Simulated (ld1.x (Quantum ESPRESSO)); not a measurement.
**A PAW potential for Ru, from input to tests**

Task: generate the file, and judge it by its errors in other configurations, its logarithmic derivatives, its ghosts and its cutoff.

The numbers are computed with ld1.x (Quantum ESPRESSO) 7.5 (PBE, fully relativistic, spin-unpolarised reference atom).

## (1) Starting point

The settings as typed:

* element: ruthenium (Ru, Z = 44)
* type: PAW
* frozen core: [Kr]
* valence charge: 8
* reference configuration: 4d6 5s0 5p0 (charge +2)
* partial waves: 5s (bound, empty): rcut 1.70, rcutus 1.95 bohr; 5s channel at -1.1 Ry: rcut 1.70, rcutus 1.95 bohr; 5p (bound, empty): rcut 2.75, rcutus 3.35 bohr; 5p channel at 4 Ry: rcut 2.75, rcutus 3.35 bohr; 4d (bound): rcut 1.35, rcutus 1.50 bohr; 4d channel at 0.55 Ry: rcut 1.35, rcutus 1.50 bohr
* local potential: all-electron potential smoothed inside 2.40 bohr (lloc = -1)
* core correction: Bessel-smoothed model core inside 1.20 bohr
* augmentation charge: PSQ, inside the norm-conserving radii

An earlier all-electron run gives the scale for the radii.

All-electron outer shells of the reference configuration (PBE, scalar-relativistic, ld1.x):

| shell | level (eV) | outermost node (bohr) | outermost maximum (bohr) |
| --- | --- | --- | --- |
| 4p | -66.41 | 0.49 | 0.98 |
| 4d | -24.14 | 0.48 | 1.20 |
| 5s | -19.07 | 1.22 | 2.44 |
| 5p | -13.46 | 1.37 | 2.90 |
| 4f | -4.08 | – | 5.56 |

## (2) Generating the potential

Input file Ru.in:

```
 &input
   title='Ru', zed=44., rel=2, dft='PBE', iswitch=3,
   config='[Kr] 4d6 5s0 5p0', rel_dist='average',
   nld=5, rlderiv=3.65, eminld=-4.0, emaxld=5.0, deld=0.02
 /
 &inputp
   pseudotype=3, lpaw=.true., tm=.true., lloc=-1, rcloc=2.40,
   nlcc=.true., new_core_ps=.true., rcore=1.20,
   which_augfun='PSQ', rmatch_augfun_nc=.true.,
   file_pseudopw='Ru.UPF', file_wfcaegen='ae.wfc', file_wfcncgen='nc.wfc', file_beta='beta', file_chi='chi', file_wfcusgen='us.wfc'
 /
6
5S  1  0   0.00   0.00  1.70  1.95  0.0
5S  1  0   0.00  -1.10  1.70  1.95  0.0
5P  2  1   0.00   0.00  2.75  3.35  0.0
5P  2  1   0.00   4.00  2.75  3.35  0.0
4D  3  2   6.00   0.00  1.35  1.50  0.0
4D  3  2   0.00   0.55  1.35  1.50  0.0
 &test
   configts(1)='4d6 5s0 5p0'
 /
```

Run with:

```
$ ld1.x < Ru.in > Ru.out
```

What the program wrote to Ru.out (without the banner and most projector matrices):

```text
     Program LD1 v.7.5
     --------------------------- All-electron run ----------------------------

     Ru
     dirac relativistic calculation

     atomic number is 44.00
     dft =PBE   lsd =0 sic =0 latt =0  beta=0.20 tr2=1.0E-14
     Exchange-correlation= PBE
                           (   1   4   3   4   0   0   0)
     mesh =1233 r(mesh) = 101.06970 a.u. xmin = -7.00 dx = 0.01250
     1 Ry =  13.60569312 eV, c = 137.03599908

     n l j   nl                  e(Ry)          e(Ha)          e(eV)
     Spin orbit split results
     1 0 0.5 1S 1( 2.00)     -1613.0390      -806.5195    -21946.5133
     2 0 0.5 2S 1( 2.00)      -233.1505      -116.5752     -3172.1740
     2 1 0.5 2P 1( 2.00)      -215.5416      -107.7708     -2932.5932
     2 1 1.5 2P 1( 4.00)      -205.9188      -102.9594     -2801.6684
     3 0 0.5 3S 1( 2.00)       -42.2915       -21.1457      -575.4050
     3 1 0.5 3P 1( 2.00)       -35.4613       -17.7307      -482.4760
     3 1 1.5 3P 1( 4.00)       -33.8286       -16.9143      -460.2609
     4 0 0.5 4S 1( 2.00)        -7.0897        -3.5448       -96.4597
     4 1 0.5 4P 1( 2.00)        -5.0517        -2.5258       -68.7316
     4 1 1.5 4P 1( 4.00)        -4.8005        -2.4002       -65.3138
     3 2 1.5 3D 1( 4.00)       -21.7433       -10.8716      -295.8323
     3 2 2.5 3D 1( 6.00)       -21.4252       -10.7126      -291.5042
     4 2 1.5 4D 1( 2.40)        -1.7902        -0.8951       -24.3574
     4 2 2.5 4D 1( 3.60)        -1.7628        -0.8814       -23.9846
     5 0 0.5 5S 1( 0.00)        -1.4011        -0.7005       -19.0625
     5 1 0.5 5P 1( 0.00)        -1.0067        -0.5033       -13.6967
     5 1 1.5 5P 1( 0.00)        -0.9811        -0.4905       -13.3485
     Averaged results
     1 0     1S 1( 2.00)     -1613.0390      -806.5195    -21946.5133
     2 0     2S 1( 2.00)      -233.1505      -116.5752     -3172.1740
     2 1     2P 1( 6.00)      -209.1264      -104.5632     -2845.3100
     3 0     3S 1( 2.00)       -42.2915       -21.1457      -575.4050
     3 1     3P 1( 6.00)       -34.3728       -17.1864      -467.6660
     4 0     4S 1( 2.00)        -7.0897        -3.5448       -96.4597
     4 1     4P 1( 6.00)        -4.8842        -2.4421       -66.4530
     3 2     3D 1(10.00)       -21.5524       -10.7762      -293.2354
     4 2     4D 1( 6.00)        -1.7738        -0.8869       -24.1337
     5 0     5S 1( 0.00)        -1.4011        -0.7005       -19.0625
     5 1     5P 1( 0.00)        -0.9896        -0.4948       -13.4646

     final scf error:  4.6E-15 reached in  26 iterations

     Etot =   -9061.213168 Ry,   -4530.606584 Ha, -123284.085682 eV

     Ekin =    9429.528658 Ry,    4714.764329 Ha,  128295.273216 eV
     Encl =  -21859.002228 Ry,  -10929.501114 Ha, -297406.876295 eV
     Eh   =    3634.447133 Ry,    1817.223566 Ha,   49449.172360 eV
     Exc  =    -266.186730 Ry,    -133.093365 Ha,   -3621.654964 eV

     normalization and overlap integrals

     s(1S/1S) =  1.000000  <r> =   0.0334  <r2> =    0.0015  r(max) =   0.0216
     s(2S/2S) =  1.000000  <r> =   0.1453  <r2> =    0.0250  r(max) =   0.1229
     s(2P/2P) =  1.000000  <r> =   0.1236  <r2> =    0.0188  r(max) =   0.0957
     s(2P/2P) =  1.000000  <r> =   0.1284  <r2> =    0.0201  r(max) =   0.0993
     s(3S/3S) =  1.000000  <r> =   0.4024  <r2> =    0.1855  r(max) =   0.3600
     s(3P/3P) =  1.000000  <r> =   0.3956  <r2> =    0.1822  r(max) =   0.3467
     s(3P/3P) =  1.000000  <r> =   0.4063  <r2> =    0.1919  r(max) =   0.3600
     s(4S/4S) =  1.000000  <r> =   1.0161  <r2> =    1.1697  r(max) =   0.9193
     s(4P/4P) =  1.000000  <r> =   1.1004  <r2> =    1.3863  r(max) =   0.9664
     s(4P/4P) =  1.000000  <r> =   1.1302  <r2> =    1.4624  r(max) =   0.9909
     s(3D/3D) =  1.000000  <r> =   0.3821  <r2> =    0.1749  r(max) =   0.2984
     s(3D/3D) =  1.000000  <r> =   0.3856  <r2> =    0.1780  r(max) =   0.3022
     s(4D/4D) =  1.000000  <r> =   1.5164  <r2> =    2.7486  r(max) =   1.1803
     s(4D/4D) =  1.000000  <r> =   1.5321  <r2> =    2.8066  r(max) =   1.1952
     s(5S/5S) =  1.000000  <r> =   2.7503  <r2> =    8.5031  r(max) =   2.4371
     s(5P/5P) =  1.000000  <r> =   3.2606  <r2> =   11.9726  r(max) =   2.8671
     s(5P/5P) =  1.000000  <r> =   3.3325  <r2> =   12.4972  r(max) =   2.9397

     ------------------------ End of All-electron run ------------------------

     --------------------- Generating PAW atomic setup --------------------

      Generating local potential from pseudized AE potential:
      Matching radius rcloc =   2.4000

      Local pseudo, rcloc= 2.377 Estimated cut-off energy=     4.10 Ry

      Computing core charge for nlcc:

       r > 1.21 : true rho core
      Core charge pseudized with two Bessel functions
      Integrated core pseudo-charge :  12.04

     Fully relativistic calculation: |psi|^2

     Wfc 5S LC norm =  0.99994479 SC norm =  0.00005434 missing  0.00000087
     Speed at rcutus      0.820 a.u.,  v/c =  0.005985,  (v/c)^2 =  0.00003582

     Wfc 5P LC norm =  0.99996032 SC norm =  0.00003936 missing  0.00000031
     Speed at rcutus      0.410 a.u.,  v/c =  0.002990,  (v/c)^2 =  0.00000894

     Wfc 5P LC norm =  0.99996173 SC norm =  0.00003595 missing  0.00000232
     Speed at rcutus      0.424 a.u.,  v/c =  0.003093,  (v/c)^2 =  0.00000957

     Wfc 4D LC norm =  0.99983461 SC norm =  0.00016537 missing  0.00000001
     Speed at rcutus      1.429 a.u.,  v/c =  0.010431,  (v/c)^2 =  0.00010881

     Wfc 4D LC norm =  0.99983767 SC norm =  0.00016222 missing  0.00000011
     Speed at rcutus      1.437 a.u.,  v/c =  0.010487,  (v/c)^2 =  0.00010998
      Wfc-us  5S rcutus= 1.946  Estimated cut-off energy=    31.17 Ry
      Wfc-us  5S rcutus= 1.946  Estimated cut-off energy=    31.46 Ry
      Wfc-us  5P rcutus= 3.373  Estimated cut-off energy=     6.85 Ry
      Wfc-us  5P rcutus= 3.373  Estimated cut-off energy=     6.81 Ry
      Wfc-us  5P rcutus= 3.373  Estimated cut-off energy=     9.11 Ry
      Wfc-us  5P rcutus= 3.373  Estimated cut-off energy=     8.93 Ry
      Wfc-us  4D rcutus= 1.516  Estimated cut-off energy=    49.62 Ry
      Wfc-us  4D rcutus= 1.516  Estimated cut-off energy=    49.57 Ry
      Wfc-us  4D rcutus= 1.516  Estimated cut-off energy=    60.27 Ry
      Wfc-us  4D rcutus= 1.516  Estimated cut-off energy=    59.72 Ry

     Required augmentation: PSQ   radius:    3.350000

     Q pseudized with Bessel functions
     Expected ecutrho=     228.6723 due to l1=  2   l2=  2

     Estimated PAW energy = -287.780526 Ryd

     The PAW screened D coefficients
     0.55487     0.59378     0.00000     0.00000     0.00000     0.00000
     0.00000     0.00000     0.00000     0.00000
     0.59378     0.63482     0.00000     0.00000     0.00000     0.00000
     0.00000     0.00000     0.00000     0.00000
     0.00000     0.00000     0.70761     0.00000     0.93684     0.00000
     0.00000     0.00000     0.00000     0.00000
     0.00000     0.00000     0.00000     0.67240     0.00000     0.95953
     0.00000     0.00000     0.00000     0.00000
     0.00000     0.00000     0.93684     0.00000     1.27763     0.00000
     0.00000     0.00000     0.00000     0.00000
     0.00000     0.00000     0.00000     0.95953     0.00000     1.38942
     0.00000     0.00000     0.00000     0.00000
     0.00000     0.00000     0.00000     0.00000     0.00000     0.00000
    -2.38404     0.00000    -1.71408     0.00000
     0.00000     0.00000     0.00000     0.00000     0.00000     0.00000
     0.00000    -2.31339     0.00000    -1.67571
     0.00000     0.00000     0.00000     0.00000     0.00000     0.00000
    -1.71408     0.00000    -1.27209     0.00000
     0.00000     0.00000     0.00000     0.00000     0.00000     0.00000
     0.00000    -1.67571     0.00000    -1.25053

     The PAW descreened D coefficients (US)
    -3.13795    -3.66184     0.00000     0.00000     0.00000     0.00000
     0.00000     0.00000     0.00000     0.00000
    -3.66184    -4.37620     0.00000     0.00000     0.00000     0.00000
     0.00000     0.00000     0.00000     0.00000
     0.00000     0.00000     0.22163     0.00000    -0.40445     0.00000
     0.00000     0.00000     0.00000     0.00000
     0.00000     0.00000     0.00000     0.25183     0.00000    -0.40691
     0.00000     0.00000     0.00000     0.00000
     0.00000     0.00000    -0.40445     0.00000   -10.17348     0.00000
     0.00000     0.00000     0.00000     0.00000
     0.00000     0.00000     0.00000    -0.40691     0.00000    -1.81600
     0.00000     0.00000     0.00000     0.00000
     0.00000     0.00000     0.00000     0.00000     0.00000     0.00000
    -2.04517     0.00000    -1.40424     0.00000
     0.00000     0.00000     0.00000     0.00000     0.00000     0.00000
     0.00000    -2.00024     0.00000    -1.38510
     0.00000     0.00000     0.00000     0.00000     0.00000     0.00000
    -1.40424     0.00000    -0.99194     0.00000
     0.00000     0.00000     0.00000     0.00000     0.00000     0.00000
     0.00000    -1.38510     0.00000    -0.98451

     ------------------- End of pseudopotential generation -------------------

     [... the all-electron block is printed once more ...]


     Computing logarithmic derivative in   3.65860

       Warning: n=1, l=0 expected 0 nodes, found 1
       Setting wfc to zero for this iteration
       (This warning will only be printed once per wavefunction)

       Zero norm: self consistency problem; state:  3 (l=  0, j=0.5)
     Computing logarithmic derivative in   3.65860
     Computing the partial wave expansion
     R is outside the sphere for l=    0 j= 0.50
     R is outside the sphere for l=    0 j= 0.50
     R is outside the sphere for l=    1 j= 0.50
     R is outside the sphere for l=    1 j= 0.50
     R is outside the sphere for l=    1 j= 1.50
     R is outside the sphere for l=    1 j= 1.50
     R is outside the sphere for l=    2 j= 1.50
     R is outside the sphere for l=    2 j= 1.50
     R is outside the sphere for l=    2 j= 2.50
     R is outside the sphere for l=    2 j= 2.50

     ---------------------- Testing the pseudopotential ----------------------

     Ru
     dirac relativistic calculation

     atomic number is 44.00   valence charge is  8.00
     dft = SLA  PW   PBX  PBC   lsd =0 sic =0 latt =0  beta=0.20 tr2=1.0E-14
     mesh =1233 r(mesh) = 101.06970 xmin = -7.00 dx = 0.01250

     n l  j  nl             e AE (Ry)       e PS (Ry)    De AE-PS (Ry)
     3 2 1.5 4D   1( 2.40)       -1.79024       -1.79024        0.00000
     3 2 2.5 4D   1( 3.60)       -1.76284       -1.76284        0.00000
     1 0 0.5 5S   1( 0.00)       -1.40107       -1.40107        0.00000
     2 1 0.5 5P   1( 0.00)       -1.00669       -1.00669        0.00000
     2 1 1.5 5P   1( 0.00)       -0.98110       -0.98110        0.00000

     eps = 1.5E-15  iter =  3

     Etot =   -9061.213168 Ry,   -4530.606584 Ha, -123284.085682 eV
     Etotps =  -287.780531 Ry,    -143.890266 Ha,   -3915.453594 eV

     Ekin =      74.035707 Ry,      37.017853 Ha,    1007.307108 eV
     Encl =    -117.058465 Ry,     -58.529232 Ha,   -1592.661547 eV
     Ehrt =      21.428952 Ry,      10.714476 Ha,     291.555741 eV
     Ecxc =    -266.186725 Ry,    -133.093363 Ha,   -3621.654896 eV
     (Ecc =     -20.388014 Ry,     -10.194007 Ha,    -277.393058 eV)

     ---------------------- End of pseudopotential test ----------------------
```

Wall time 3 s (1 thread, shared host). This counts the later configuration tests of the new file too.

[end of part 1 of 2]
